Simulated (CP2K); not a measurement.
# AM1 run of SiCNF2 (SMILES N#C[Si](F)F), part 2 of 2

CP2K 2026.2.

### Step 3. The singlet cation, same level

The input, job.inp:

```
&GLOBAL
  PROJECT job
  RUN_TYPE ENERGY
  PRINT_LEVEL MEDIUM
&END

&FORCE_EVAL
  METHOD QUICKSTEP
  &DFT
    CHARGE 1
    &QS
      METHOD AM1
      EPS_DEFAULT 1.0E-10
      &SE
        &COULOMB
          CUTOFF [angstrom] 50
          RC_RANGE [angstrom] 0
        &END
        &EXCHANGE
          CUTOFF [angstrom] 50
          RC_RANGE [angstrom] 0
        &END
      &END
    &END
    &POISSON
      PERIODIC NONE
      POISSON_SOLVER ANALYTIC
    &END
    &SCF
      SCF_GUESS ATOMIC
      EPS_SCF 1.0E-07
      MAX_SCF 100
      ADDED_MOS 2
      &DIAGONALIZATION
        ALGORITHM STANDARD
      &END
      &MIXING
        METHOD DIRECT_P_MIXING
        ALPHA 0.4
      &END
    &END
    &PRINT
      &MOMENTS
        PERIODIC F
        REFERENCE COM
        MAX_MOMENT 1
      &END
      &MO ON
        ENERGIES T
        OCCUPATION_NUMBERS T
        NDIGITS 6
        &EACH
          QS_SCF 0
        &END
        ADD_LAST NUMERIC
      &END
      &HIRSHFELD OFF
      &END
    &END
  &END
  &SUBSYS
    &CELL
      ABC 15.1 14.9 14.1
      PERIODIC NONE
    &END
    &COORD
      N      1.426100    -1.103800     1.364300
      C      0.743000    -0.566400     0.607500
      Si    -0.192800     0.214100    -0.773500
      F     -1.655600    -0.382400    -0.757500
      F     -0.270900     1.764900    -0.482300
    &END
    &TOPOLOGY
      &CENTER_COORDINATES
      &END
    &END
  &END
&END
```

Command:

```bash
OMP_NUM_THREADS=1 cp2k.psmp job.inp > job.out
```

Output:

```text
CP2K| version string:                                       CP2K version 2026.2
 CP2K| Input file name                                                   job.inp

 GLOBAL| Basis set file name                                           BASIS_SET
 GLOBAL| Potential file name                                           POTENTIAL
 GLOBAL| Coordinate file name                                      __STD_INPUT__
 GLOBAL| Method name                                                        CP2K
 GLOBAL| Project name                                                        job
 GLOBAL| Run type                                                         ENERGY
 GLOBAL| FFT library                                                       FFTW3
 GLOBAL| Diagonalization library                                       ScaLAPACK
 GLOBAL| Global print level                                               MEDIUM
 GLOBAL| Total number of message passing processes                             1
 GLOBAL| Number of threads for this process                                    1
 GLOBAL| CPU model name                                                  UNKNOWN

 CELL| Volume [angstrom^3]:                                          3172.359000
 CELL| Vector a [angstrom]:      15.100     0.000     0.000   |a| =    15.100000
 CELL| Vector b [angstrom]:       0.000    14.900     0.000   |b| =    14.900000
 CELL| Vector c [angstrom]:       0.000     0.000    14.100   |c| =    14.100000
 CELL| Angle (b,c), alpha [degree]:                                    90.000000
 CELL| Angle (a,c), beta  [degree]:                                    90.000000
 CELL| Angle (a,b), gamma [degree]:                                    90.000000
 CELL| Numerically orthorhombic:                                             YES
 CELL| Periodicity                                                          NONE

 GENERATE|  Preliminary Number of Bonds generated:                             0
 GENERATE|  Achieved consistency in connectivity generation.

                                   2008 - 2015

 SEMIEMPIRICAL|                             Coulomb Integral cutoff/taper values
 SEMIEMPIRICAL| Cutoff [a.u.]                                             94.486
 SEMIEMPIRICAL| Taper  [a.u.]                                             94.486
 SEMIEMPIRICAL| Range  [a.u.]                                              0.000

 SEMIEMPIRICAL|                            Exchange Integral cutoff/taper values
 SEMIEMPIRICAL| Cutoff [a.u.]                                             94.486
 SEMIEMPIRICAL| Taper  [a.u.]                                             94.486
 SEMIEMPIRICAL| Range  [a.u.]                                              0.000

 ATOMIC KIND INFORMATION

  1. Atomic kind: N                                     Number of atoms:       1

     Orbital Basis Set                                           Nitrogen_STO-6G

       Number of orbital shell sets:                                           2
       Number of orbital shells:                                               2
       Number of primitive Cartesian functions:                               12
       Number of Cartesian basis functions:                                    4
       Number of spherical basis functions:                                    4
       Norm type:                                                              2

     AE Potential information for                                       Nitrogen
       Gaussian exponent of the core charge distribution:               3.555556
       Electronic configuration (s p d ...):                       2   3   0   0

  2. Atomic kind: C                                     Number of atoms:       1

     Orbital Basis Set                                             Carbon_STO-6G

       Number of orbital shell sets:                                           2
       Number of orbital shells:                                               2
       Number of primitive Cartesian functions:                               12
       Number of Cartesian basis functions:                                    4
       Number of spherical basis functions:                                    4
       Norm type:                                                              2

     AE Potential information for                                         Carbon
       Gaussian exponent of the core charge distribution:               3.373250
       Electronic configuration (s p d ...):                       2   2   0   0

  3. Atomic kind: Si                                    Number of atoms:       1

     Orbital Basis Set                                            Silicon_STO-6G

       Number of orbital shell sets:                                           2
       Number of orbital shells:                                               2
       Number of primitive Cartesian functions:                               12
       Number of Cartesian basis functions:                                    4
       Number of spherical basis functions:                                    4
       Norm type:                                                              2

     AE Potential information for                                        Silicon
       Gaussian exponent of the core charge distribution:               1.623245
       Electronic configuration (s p d ...):                       2   2   0   0

  4. Atomic kind: F                                     Number of atoms:       2

     Orbital Basis Set                                           Fluorine_STO-6G

       Number of orbital shell sets:                                           2
       Number of orbital shells:                                               2
       Number of primitive Cartesian functions:                               12
       Number of Cartesian basis functions:                                    4
       Number of spherical basis functions:                                    4
       Norm type:                                                              2

     AE Potential information for                                       Fluorine
       Gaussian exponent of the core charge distribution:               3.858025
       Electronic configuration (s p d ...):                       2   5   0   0

 MOLECULE KIND INFORMATION

 All atoms are their own molecule, skipping detailed information

 TOTAL NUMBERS AND MAXIMUM NUMBERS

  Total number of            - Atomic kinds:                                   4
                             - Atoms:                                          5
                             - Shell sets:                                    10
                             - Shells:                                        10
                             - Primitive Cartesian functions:                 60
                             - Cartesian basis functions:                     20
                             - Spherical basis functions:                     20

  Maximum angular momentum of the orbital basis functions:                     1

 MODULE QUICKSTEP: ATOMIC COORDINATES IN ANGSTROM

   Atom Kind Element         X             Y             Z       Z(eff)     Mass
      1    1 N     7      9.090850      6.015650      8.118900   5.0000  14.0067
      2    2 C     6      8.407750      6.553050      7.362100   4.0000  12.0107
      3    3 Si   14      7.471950      7.333550      5.981100   4.0000  28.0855
      4    4 F     9      6.009150      6.737050      5.997100   7.0000  18.9984
      5    4 F     9      7.393850      8.884350      6.272300   7.0000  18.9984

 SCF PARAMETERS         Density guess:                                    ATOMIC
                        --------------------------------------------------------
                        max_scf:                                             100
                        max_scf_history:                                       0
                        max_diis:                                              4
                        --------------------------------------------------------
                        eps_scf:                                        1.00E-07
                        eps_scf_history:                                0.00E+00
                        eps_diis:                                       1.00E-01
                        eps_eigval:                                     1.00E-05
                        --------------------------------------------------------
                        level_shift [a.u.]:                             0.000000
                        added MOs                                         2    0
                        --------------------------------------------------------
                        Mixing method:                           DIRECT_P_MIXING
                        --------------------------------------------------------
                        No outer SCF

 PW_GRID| Information for grid number                                          1
 PW_GRID| Cutoff [a.u.]                                                      1.0
 PW_GRID| spherical cutoff:                                                   NO
 PW_GRID|   Bounds   1             -7       7                Points:          15
 PW_GRID|   Bounds   2             -7       7                Points:          15
 PW_GRID|   Bounds   3             -6       5                Points:          12
 PW_GRID| Volume element (a.u.^3)   7.929         Volume (a.u.^3)     21408.1399
 PW_GRID| Grid span                                                    FULLSPACE

 POISSON| Solver                                                        ANALYTIC
 POISSON| Periodicity                                                       NONE

 Extrapolation method: initial_guess

 Number of electrons:                                                         26
 Number of occupied orbitals:                                                 13
 Number of molecular orbitals:                                                15

 Number of orbital functions:                                                 20
 Number of independent orbital functions:                                     20

 SCF WAVEFUNCTION OPTIMIZATION

  Step     Update method      Time    Convergence         Total energy    Change
  ------------------------------------------------------------------------------
     1 P_Mix/Diag. 0.40E+00    0.0     0.68369292       -45.5672956870 -4.56E+01
     2 P_Mix/Diag. 0.40E+00    0.0     0.40642287       -47.3934615412 -1.83E+00
     3 P_Mix/Diag. 0.40E+00    0.0     0.24140771       -48.6519298339 -1.26E+00
     4 P_Mix/Diag. 0.40E+00    0.0     0.14293712       -49.4738635747 -8.22E-01
     5 P_Mix/Diag. 0.40E+00    0.0     0.09129566       -49.9941449629 -5.20E-01
     6 DIIS/Diag.  0.92E-02    0.0     0.08760907       -50.3174137327 -3.23E-01
     7 DIIS/Diag.  0.13E-02    0.0     0.00622269       -50.8230295853 -5.06E-01
     8 DIIS/Diag.  0.17E-02    0.0     0.01480779       -50.8230258200  3.77E-06
     9 DIIS/Diag.  0.37E-02    0.0     0.01162681       -50.8229286382  9.72E-05
    10 DIIS/Diag.  0.48E-03    0.0     0.00123970       -50.8230503983 -1.22E-04
    11 DIIS/Diag.  0.32E-04    0.0     0.00009989       -50.8230519783 -1.58E-06
    12 DIIS/Diag.  0.11E-04    0.0     0.00004512       -50.8230520155 -3.72E-08
    13 DIIS/Diag.  0.38E-05    0.0     0.00001542       -50.8230520211 -5.58E-09
    14 DIIS/Diag.  0.13E-05    0.0     0.00000307       -50.8230520217 -5.62E-10
    15 DIIS/Diag.  0.21E-06    0.0     0.00000061       -50.8230520217 -2.76E-11
    16 DIIS/Diag.  0.51E-07    0.0     0.00000007       -50.8230520217 -1.07E-12

  *** SCF run converged in    16 steps ***

  Core-core repulsion energy [eV]:                           1604.58405806292626
  Core Hamiltonian energy [eV]:                             -2294.61931600262142
  Two-electron integral energy [eV]:                        -1385.86063876983349
  Electronic energy [eV]:                                   -2987.54963538753782

  Total energy [eV]:                                        -1382.96557732461201

  Atomic reference energy [eV]:                              1385.45561019162392
  Heat of formation [kcal/mol]:                                57.42152658222830

 MO| EIGENVALUES AND OCCUPATION NUMBERS
 MO|
 MO|  Index      Eigenvalue [a.u.]        Eigenvalue [eV]             Occupation
 MO|      1              -2.049528             -55.770485               2.000000
 MO|      2              -2.041852             -55.561631               2.000000
 MO|      3              -1.538633             -41.868321               2.000000
 MO|      4              -0.993279             -27.028507               2.000000
 MO|      5              -0.889511             -24.204824               2.000000
 MO|      6              -0.834074             -22.696311               2.000000
 MO|      7              -0.832542             -22.654623               2.000000
 MO|      8              -0.800637             -21.786427               2.000000
 MO|      9              -0.786435             -21.399975               2.000000
 MO|     10              -0.782501             -21.292940               2.000000
 MO|     11              -0.702557             -19.117542               2.000000
 MO|     12              -0.699546             -19.035627               2.000000
 MO|     13              -0.677444             -18.434185               2.000000
 MO|     14              -0.330801              -9.001551               0.000000
 MO|     15              -0.195064              -5.307958               0.000000
 MO| Sum:                                                              26.000000
 MO| E(Fermi):           -0.677444 a.u.        -18.434185 eV
 MO| Band gap:            0.346643 a.u.          9.432634 eV

 POPULATION ANALYSIS

  # Atom   Element   Kind        Atomic population                    Net charge
       1      N         1                 4.782048                      0.217952
       2      C         2                 4.621194                     -0.621194
       3      Si        3                 1.922271                      2.077729
       4      F         4                 7.337243                     -0.337243
       5      F         4                 7.337244                     -0.337244
 # Total charge                          26.000000                      1.000000

 SE_DIPOLE| Dipole type                                             non-periodic
 SE_DIPOLE| Moment [a.u.]          -0.43650052      -0.00848157       2.26209133
 SE_DIPOLE| Moment [Debye]         -1.10947356      -0.02155800       5.74966211
 SE_DIPOLE| Derivative [a.u.]       0.00000000       0.00000000       0.00000000

 ENERGY| Total FORCE_EVAL ( QS ) energy [hartree]            -50.823052021714837

 MEMORY| Estimated peak process memory [MiB]                                 138

 -------------------------------------------------------------------------------
 ----                             MULTIGRID INFO                            ----
 -------------------------------------------------------------------------------
 total grid count     :          2352              cutoff [a.u.]            1.00

 -------------------------------------------------------------------------------
 -                                                                             -
 -                                T I M I N G                                  -
 -                                                                             -
 -------------------------------------------------------------------------------
 SUBROUTINE                       CALLS  ASD         SELF TIME        TOTAL TIME
                                MAXIMUM       AVERAGE  MAXIMUM  AVERAGE  MAXIMUM
 CP2K                                 1  1.0    0.002    0.002    0.022    0.022
 qs_energies                          1  2.0    0.000    0.000    0.016    0.016
 scf_env_do_scf                       1  3.0    0.000    0.000    0.015    0.015
 scf_env_do_scf_inner_loop           16  4.0    0.000    0.000    0.015    0.015
 qs_scf_new_mos                      16  5.0    0.000    0.000    0.011    0.011
 calculate_dm_sparse                 16  6.0    0.000    0.000    0.007    0.007
 cp_dbcsr_plus_fm_fm_t               16  7.0    0.000    0.000    0.007    0.007
 dbcsr_multiply_generic              16  8.0    0.000    0.000    0.005    0.005
 qs_ks_update_qs_env                 16  5.0    0.000    0.000    0.003    0.003
 rebuild_ks_matrix                   16  6.0    0.000    0.000    0.003    0.003
 build_se_fock_matrix                16  7.0    0.000    0.000    0.003    0.003
 make_m2s                            32  9.0    0.000    0.000    0.003    0.003
 qs_init_subsys                       1  2.0    0.000    0.000    0.003    0.003
 build_fock_matrix_coulomb           16  8.0    0.000    0.000    0.002    0.002
 dbcsr_finalize                     285 10.2    0.000    0.000    0.002    0.002
 -------------------------------------------------------------------------------

 -------------------------------------------------------------------------------
```

Run time: 0.22 s. Hardware: 1 thread of Arm Neoverse V2, shared host.

### Step 4. Outcome

The summary covers parts 1 to 2.

Level: AM1.

```
                                          quantity            value
                      doublet SiCNF2: total energy     -51.16315 Eh
                     doublet SiCNF2: dipole moment           2.91 D
doublet SiCNF2: HOMO energy (highest over α and β)         -9.49 eV
 doublet SiCNF2: LUMO energy (lowest over α and β)         -1.13 eV
                 doublet SiCNF2: heat of formation  -156.0 kcal/mol
                      singlet cation: total energy     -50.82305 Eh
                       singlet cation: HOMO energy        -18.43 eV
                       singlet cation: LUMO energy         -9.00 eV
                     singlet cation: HOMO–LUMO gap          9.43 eV
                 singlet cation: heat of formation    57.4 kcal/mol
vertical ionisation energy (to the singlet cation)         9.255 eV
```

In words: The vertical ionisation energy comes to 9.25 eV (213 kcal/mol). Only the singlet of the ionised species was computed; a triplet could lie lower.
